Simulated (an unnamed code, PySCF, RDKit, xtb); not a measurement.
# AlGeNO: from the formula to a structure, part 2 of 2

Task: start from the formula AlGeNO, draw up candidate structures, narrow them down in stages, and characterise the one that lies lowest at 400 K.

xtb, the unnamed code and PySCF; isolated molecules. Earlier steps stand in the parts before.

### 13 Frequencies after a tight-binding relaxation (GFN2-xTB)

Input file start.xyz:

```xyz
4
c128
Al     0.000000     0.000000    -0.894922
Ge     0.000000     0.000000     2.537158
N      0.000000     0.000000     0.864087
O      0.000000     0.000000    -2.506323
```

Started as:

```
$ xtb start.xyz --gfn 2 --ohess tight
```

Log (excerpt; [...] marks lines left out):

```text
* xtb version 6.7.1
[...]
          :  # basis functions                  28          :
[...]
          :  # electrons                        18          :
[...]
          :  Hamiltonian                  GFN2-xTB          :
[...]
          :  net charge                          0          :
          :  unpaired electrons                  0          :
[...]
   *** convergence criteria satisfied after 30 iterations ***
[...]
   *** GEOMETRY OPTIMIZATION CONVERGED AFTER 5 ITERATIONS ***
[...]
   *** convergence criteria satisfied after 3 iterations ***
[...]
         ::                     SUMMARY                     ::
         :::::::::::::::::::::::::::::::::::::::::::::::::::::
         :: total energy             -10.049833523783 Eh    ::
         :: gradient norm              0.000236123723 Eh/a0 ::
         :: HOMO-LUMO gap              3.315049395253 eV    ::
         ::.................................................::
         :: SCC energy               -10.117879409538 Eh    ::
         :: -> isotropic ES            0.055530786020 Eh    ::
         :: -> anisotropic ES          0.019400893069 Eh    ::
         :: -> anisotropic XC         -0.011501906125 Eh    ::
         :: -> dispersion             -0.002613045764 Eh    ::
         :: repulsion energy           0.068045885755 Eh    ::
         :: add. restraining           0.000000000000 Eh    ::
         :: total charge              -0.000000000000 e     ::
         :::::::::::::::::::::::::::::::::::::::::::::::::::::
[...]
         9        2.0000           -0.4028371             -10.9618 (HOMO)
        10                         -0.2810114              -7.6467 (LUMO)
[...]
     #   Z          covCN         q      C6AA      α(0)
Molecule has the following symmetry elements: (Cinf) (sigma)
It seems to be the Cinfv point group
     1  13 Al       1.554     0.373   196.074    34.444
     2  32 Ge       0.871     0.343   278.233    35.679
     3   7 N        1.620    -0.284    27.841     7.770
     4   8 O        0.736    -0.431    22.375     6.339
[...]
          | TOTAL ENERGY              -10.049833523783 Eh   |
          | TOTAL ENTHALPY            -10.035979026507 Eh   |
          | TOTAL FREE ENERGY         -10.069362015518 Eh   |
          | GRADIENT NORM               0.000236167578 Eh/α |
[...]
```

### 14 Electronic excitations (TD-B3LYP/def2-SVPD)

An in-house driver calls PySCF's response routines at TD-B3LYP/def2-SVPD; it has no typed input.

Log:

```text
coarse grid: 24072 points
cycle   1  E = -2448.6500028967  dE = -1.110e-01  |g| = 1.337e+00  |ddm| = 3.928e+00
cycle   2  E = -2439.8739871434  dE =  8.776e+00  |g| = 3.655e+00  |ddm| = 5.724e+00
cycle   3  E = -2448.4345246059  dE = -8.561e+00  |g| = 1.404e+00  |ddm| = 5.448e+00
cycle   4  E = -2449.0255919030  dE = -5.911e-01  |g| = 3.594e-01  |ddm| = 1.576e+00
cycle   5  E = -2449.0138939283  dE =  1.170e-02  |g| = 4.313e-01  |ddm| = 8.248e-01
cycle   6  E = -2449.0611697624  dE = -4.728e-02  |g| = 1.808e-01  |ddm| = 4.979e-01
cycle   7  E = -2449.0685861248  dE = -7.416e-03  |g| = 3.410e-02  |ddm| = 1.714e-01
cycle   8  E = -2449.0687583615  dE = -1.722e-04  |g| = 1.747e-02  |ddm| = 4.820e-02
cycle   9  E = -2449.0688253299  dE = -6.697e-05  |g| = 1.122e-03  |ddm| = 1.611e-02
cycle  10  E = -2449.0688256543  dE = -3.244e-07  |g| = 3.327e-04  |ddm| = 2.798e-03
final grid: 47128 points
cycle  11  E = -2449.0688769205  dE =  1.648e-07  |g| = 8.680e-04  |ddm| = 1.184e-03
cycle  12  E = -2449.0688754471  dE =  1.473e-06  |g| = 2.583e-03  |ddm| = 2.904e-03
cycle  13  E = -2449.0688771143  dE = -1.667e-06  |g| = 9.246e-05  |ddm| = 2.079e-03
cycle  14  E = -2449.0688771158  dE = -1.538e-09  |g| = 4.186e-05  |ddm| = 1.098e-04
cycle  15  E = -2449.0688771163  dE = -4.584e-10  |g| = 6.693e-06  |ddm| = 4.644e-05
converged SCF energy = -2449.0688771163

Static polarisability (au): isotropic 72.058, principal 54.021 54.021 108.131

Singlet excitations
state   eV       nm        f      main configurations
  1   3.3026    375.4   0.00000   H->L 0.48, H-1->L+1 0.48
  2   3.3357    371.7   0.00000   H->L+1 0.49, H-1->L 0.49
  3   3.3357    371.7   0.00000   H-1->L+1 0.49, H->L 0.49
  4   3.5470    349.5   0.03499   H-1->L 0.47, H->L+1 0.47
  5   3.7216    333.1   0.02779   H->L+2 0.56, H-1->L+2 0.43
  6   3.7216    333.1   0.02779   H-1->L+2 0.56, H->L+2 0.43
  7   4.3777    283.2   0.01121   H-2->L+1 0.98
  8   4.3777    283.2   0.01121   H-2->L 0.98

Triplet excitations (Tamm-Dancoff, eV): 3.1268 3.2151 3.2151
```

The roots found:

```csv
excited state,energy (eV),strength
1,3.303,0.0000
2,3.336,0.0000
3,3.336,0.0000
4,3.547,0.0350
5,3.722,0.0278
6,3.722,0.0278
7,4.378,0.0112
8,4.378,0.0112
```

### 15 NMR shieldings (GIAO PBE0/pcSseg-1)

An in-house driver calls PySCF's response routines at GIAO PBE0/pcSseg-1; it has no typed input.

Log:

```text
coarse grid: 24072 points
cycle   1  E = -2448.2540410400  dE = -2.109e-01  |g| = 1.503e+00  |ddm| = 2.435e+00
cycle   2  E = -2440.2169423849  dE =  8.037e+00  |g| = 3.730e+00  |ddm| = 4.340e+00
cycle   3  E = -2447.8792285814  dE = -7.662e+00  |g| = 1.611e+00  |ddm| = 4.156e+00
cycle   4  E = -2448.5880075858  dE = -7.088e-01  |g| = 4.543e-01  |ddm| = 1.250e+00
cycle   5  E = -2448.5940427964  dE = -6.035e-03  |g| = 5.437e-01  |ddm| = 7.944e-01
cycle   6  E = -2448.6586320550  dE = -6.459e-02  |g| = 1.382e-01  |ddm| = 3.576e-01
cycle   7  E = -2448.6625256963  dE = -3.894e-03  |g| = 4.848e-02  |ddm| = 1.319e-01
cycle   8  E = -2448.6630215220  dE = -4.958e-04  |g| = 2.314e-02  |ddm| = 5.361e-02
cycle   9  E = -2448.6631399002  dE = -1.184e-04  |g| = 3.042e-03  |ddm| = 1.642e-02
cycle  10  E = -2448.6631421970  dE = -2.297e-06  |g| = 2.474e-04  |ddm| = 2.839e-03
final grid: 47128 points
cycle  11  E = -2448.6632039521  dE =  3.709e-08  |g| = 4.838e-04  |ddm| = 6.113e-04
cycle  12  E = -2448.6632036429  dE =  3.092e-07  |g| = 1.291e-03  |ddm| = 1.179e-03
cycle  13  E = -2448.6632040047  dE = -3.618e-07  |g| = 4.441e-05  |ddm| = 8.371e-04
cycle  14  E = -2448.6632040050  dE = -2.256e-10  |g| = 2.953e-05  |ddm| = 4.627e-05
converged SCF energy = -2448.6632040050

GIAO shielding tensors (ppm)
atom      isotropic    diamagn.    paramagn.     s11        s22        s33       span
  0 Al     462.376     798.180    -335.804    294.167    294.167    798.792    504.625
  1 Ge    1172.833    2758.080   -1585.247    378.693    378.693   2761.114   2382.421
  2 N       -3.590     329.937    -333.527   -183.814   -183.814    356.856    540.670
  3 O      190.168     393.009    -202.840     77.866     77.866    414.772    336.906
```

Isotropic shieldings (absolute, not shifts):

```csv
atoms,shielding (ppm)
Al1,462.4
Ge2,1172.8
N3,-3.6
O4,190.2
```

### 16 The cation at the same geometry (PBE0/def2-TZVPD)

Input file input.yaml:

```yaml
crystal:
  periodic: [false, false, false]
  atoms:
    - {symbol: Al, position_ang: [0.000000, 0.000000, -0.894922]}
    - {symbol: Ge, position_ang: [0.000000, 0.000000, 2.537158]}
    - {symbol: N, position_ang: [0.000000, 0.000000, 0.864087]}
    - {symbol: O, position_ang: [0.000000, 0.000000, -2.506323]}
basis:
  gaussian: {orbitals: def2-TZVPD}
total_charge: 1
magnetization: {spin_polarized: true, initial_magnetization: 1}
hamiltonian: {xc: {name: PBE0}}
```

Started as:

```
$ dft run input.yaml --threads 1 --pin off --max-ram 2610MiB --events-out events.jsonl --progress --plain --runs-dir runs
```

Log:

```text
Warning: RAYON_NUM_THREADS=1 ignored (pool sized by the plan → 1); use --threads N
[... 2 set-up lines as earlier in the session ...]
  parameter a = 0.25
  parameter kappa = 0.804
  parameter beta = 0.06672455060314922
  exchange = (1 - a)*pbe_x(kappa = kappa, mu = beta*pi^2/3) + a*exact_x
  correlation = pbe_c(beta = beta)
1083 factors; their error is unknown
mean field evaluation 1: about -66585.4558 eV, gradient 1.0e2 eV
mean field evaluation 2: about -66162.2415 eV, gradient 2.0e2 eV
mean field evaluation 4: about -66621.3108 eV, gradient 4.6e1 eV
mean field evaluation 8: about -66630.6447 eV, gradient 1.1e0 eV
mean field evaluation 16: about -66630.9062 eV, gradient 2.5e-3 eV
mean field evaluation 32: about -66629.8978 eV, gradient 1.3e-1 eV
mean field -66630.90621482 eV, -2448.6406393441 hartree, gradient 4.6e-5 eV, S^2 0.754078; 3 other end points of the search recorded, 0 dependent functions left out
reference -66630.90625002 eV, -2448.6406406377 hartree; 30, 29 occupied and 144, 145 virtual orbitals, 1083 factors
Total energy: -66630.90625002 eV, -2448.6406406377 hartree
```

Run time: 78 s. Hardware: 1 thread of AMD EPYC (Zen 3), shared host; peak memory 0.55 GiB.

Difference from the parent: 8.95 eV.

### 17 The anion at the same geometry (PBE0/def2-TZVPD)

input.yaml, as its differences from that of step 16:

```diff
@@ -8,5 +8,11 @@
 basis:
-  gaussian: {orbitals: def2-TZVPD}
-total_charge: 1
-magnetization: {spin_polarized: true, initial_magnetization: 1}
-hamiltonian: {xc: {name: PBE0}}
+  gaussian:
+    orbitals: def2-TZVPD
+total_charge: -1
+magnetization:
+  spin_polarized: true
+  initial_magnetization: 1
+hamiltonian:
+  xc: pbe0
+scf:
+  lower_state_search: off
```

Started as:

```
$ dft run input.yaml --threads 1 --pin off --max-ram 2610MiB --events-out events.jsonl --progress --plain --runs-dir runs
```

Log (excerpt; [...] marks lines left out):

```text
Warning: RAYON_NUM_THREADS=1 ignored (pool sized by the plan → 1); use --threads N
[... 2 set-up lines as earlier in the session ...]
[...]
1083 factors; their error is unknown
[...]
mean field -66640.73997153 eV, -2449.0020232377 hartree, gradient 9.9e-6 eV, S^2 0.754537; 0 other end points of the search recorded, 0 dependent functions left out
reference -66640.74000343 eV, -2449.0020244100 hartree; 31, 30 occupied and 143, 144 virtual orbitals, 1083 factors
Total energy: -66640.74000343 eV, -2449.0020244100 hartree
Checks for a lower state left out: stability, starts, cluster_reference, orbital_swaps, neighbouring_geometries, increment
```

Wall time 21 s (1 thread of AMD EPYC (Zen 3), shared host).

Parent less the species with the added electron: 0.89 eV.

### 18 The triplet at the same geometry (PBE0/def2-TZVPD)

Input file input.yaml:

```yaml
crystal:
  periodic: [false, false, false]
  atoms:
    - {symbol: Al, position_ang: [0.000000, 0.000000, -0.894922]}
    - {symbol: Ge, position_ang: [0.000000, 0.000000, 2.537158]}
    - {symbol: "N", position_ang: [0.000000, 0.000000, 0.864087]}
    - {symbol: O, position_ang: [0.000000, 0.000000, -2.506323]}
basis:
  gaussian:
    orbitals: def2-TZVPD
magnetization:
  spin_polarized: true
  initial_magnetization: 2
hamiltonian:
  xc: pbe0
```

Started as:

```
$ dft run input.yaml --threads 1 --pin off --max-ram 2610MiB --events-out events.jsonl --progress --plain --runs-dir runs
```

Log (excerpt; [...] marks lines left out):

```text
Warning: RAYON_NUM_THREADS=1 ignored (pool sized by the plan → 1); use --threads N
[... 7 set-up lines as earlier in the session ...]
1083 factors; their error is unknown
mean field evaluation 1: about -66605.1208 eV, gradient 7.8e1 eV
mean field evaluation 2: about -66152.9786 eV, gradient 2.0e2 eV
mean field evaluation 4: about -66436.4729 eV, gradient 1.3e2 eV
mean field evaluation 8: about -66635.2796 eV, gradient 8.4e0 eV
mean field evaluation 16: about -66635.8983 eV, gradient 2.6e0 eV
mean field evaluation 32: about -66635.4826 eV, gradient 5.7e-1 eV
mean field evaluation 64: about -66636.1078 eV, gradient 5.0e0 eV
mean field -66636.79203658 eV, -2448.8569393043 hartree, gradient 1.1e-5 eV, S^2 2.005251; 5 other end points of the search recorded, 0 dependent functions left out
reference -66636.79207447 eV, -2448.8569406970 hartree; 31, 29 occupied and 143, 145 virtual orbitals, 1083 factors
Total energy: -66636.79207447 eV, -2448.8569406970 hartree
```

It took 3.1 min on 1 thread of AMD EPYC (Zen 3), shared host; peak memory 0.76 GiB.

It lies 3.06 eV above the singlet.

### 19 Stability of the closed-shell solution (PBE0/def2-SVP)

Input file geometry.xyz:

```xyz
4

Al     0.000000     0.000000    -0.894922
Ge     0.000000     0.000000     2.537158
N      0.000000     0.000000     0.864087
O      0.000000     0.000000    -2.506323
```

Input file run.py:

```python
# AlGeNO
from pyscf import gto, dft

mol = gto.M(
    atom='geometry.xyz',
    verbose=3,
    spin=0,
    charge=0,
    basis='def2-svp',
    max_memory=1860,
)

mf = dft.RKS(mol, xc='pbe0')
mf = mf.density_fit(auxbasis='def2-universal-jkfit')
mf.max_cycle = 100
mf.grids.level = 3
mf.kernel()
if not mf.converged:
    mf = mf.newton().run(mf.mo_coeff, mf.mo_occ)

energy = mf.e_tot
print('E(%s) = %.9f' % ('PBE0', energy))
mo_i, mo_e, stable_i, stable_e = mf.stability(internal=True, external=True, return_status=True)
print('stable: internal', stable_i, 'external', stable_e)
```

Started as:

```
$ OMP_NUM_THREADS=1 python run.py
```

Log:

```text
converged SCF energy = -2448.4576762215
E(PBE0) = -2448.457676221
<class 'pyscf.df.df_jk.DFRKS'> wavefunction is stable in the internal stability analysis
<class 'pyscf.df.df_jk.DFRKS'> wavefunction is stable in the real -> complex stability analysis
<class 'pyscf.df.df_jk.DFRKS'> wavefunction is stable in the RHF/RKS -> UHF/UKS stability analysis
stable: internal True external True
```

### 20 Outcome

The summary covers parts 1 to 2.

| quantity | value |
| --- | --- |
| lowest structure found | [O][Al][N][Ge] ‡, singlet, C∞v |
| next finalist | [N]1[Al][O][Ge]1 ‡, singlet, 13.5 kcal/mol higher in G |
| share at equilibrium, among the finalists | 100.0 % |
| funnel | 21 starts, 12 minima at GFN2-xTB, 7 screening runs, 3 relaxed, 3 ranked |
| harmonic wavenumbers, lowest and highest (r2SCAN-D4/def2-SVP) | 80 and 1261 cm⁻¹ |
| rotational constants, same geometry | 0.03622 cm⁻¹ |
| dipole moment (PBE0/def2-TZVPD) | 7.83 D |
| HOMO energy (PBE0/def2-TZVPD) | -7.03 eV |
| LUMO energy (PBE0/def2-TZVPD) | -2.64 eV |
| HOMO–LUMO gap (PBE0/def2-TZVPD) | 4.39 eV |
| lowest excitation (TD-B3LYP/def2-SVPD) | 3.30 eV (f = 0.000) |
| lowest triplet excitation, same level, Tamm-Dancoff | 3.13 eV |
| vertical ionisation energy | 8.95 eV |
| vertical electron affinity | 0.89 eV |
| vertical triplet less singlet | +3.06 eV |

What this shows: `[O][Al][N][Ge]` ‡ comes out lowest. It came from a random start; the drawn patterns missed it. Among the finalists first place is clear (13.5 kcal/mol); structures outside the list aren't covered. GFN2-xTB, r2SCAN-D4/def2-SVP, r2SCAN-D4/def2-SVP, relaxed, HF/def2-TZVPP and MP2/def2-TZVPP already put its bonding pattern lowest among the structures in one piece; HF/STO-3G favours the singlet [Al][O][N][Ge] ‡. A large T1 diagnostic among the finalists warns that one reference determinant may not suffice. It concerns: the winner; the finalist [N]1[Al][O][Ge]1 ‡ (singlet); the finalist [Al][O][N][Ge] ‡ (singlet). The search is not exhaustive (a finite list of starts, one conformer a finalist), so a lower isomer can't be ruled out. The lowest isomer need not be the one that is made and kept in a bottle, which depends on barriers.

‡ marks the bonded skeleton alone, with all bonds drawn single: no Lewis structure was assigned that passes a check against the bond lengths.
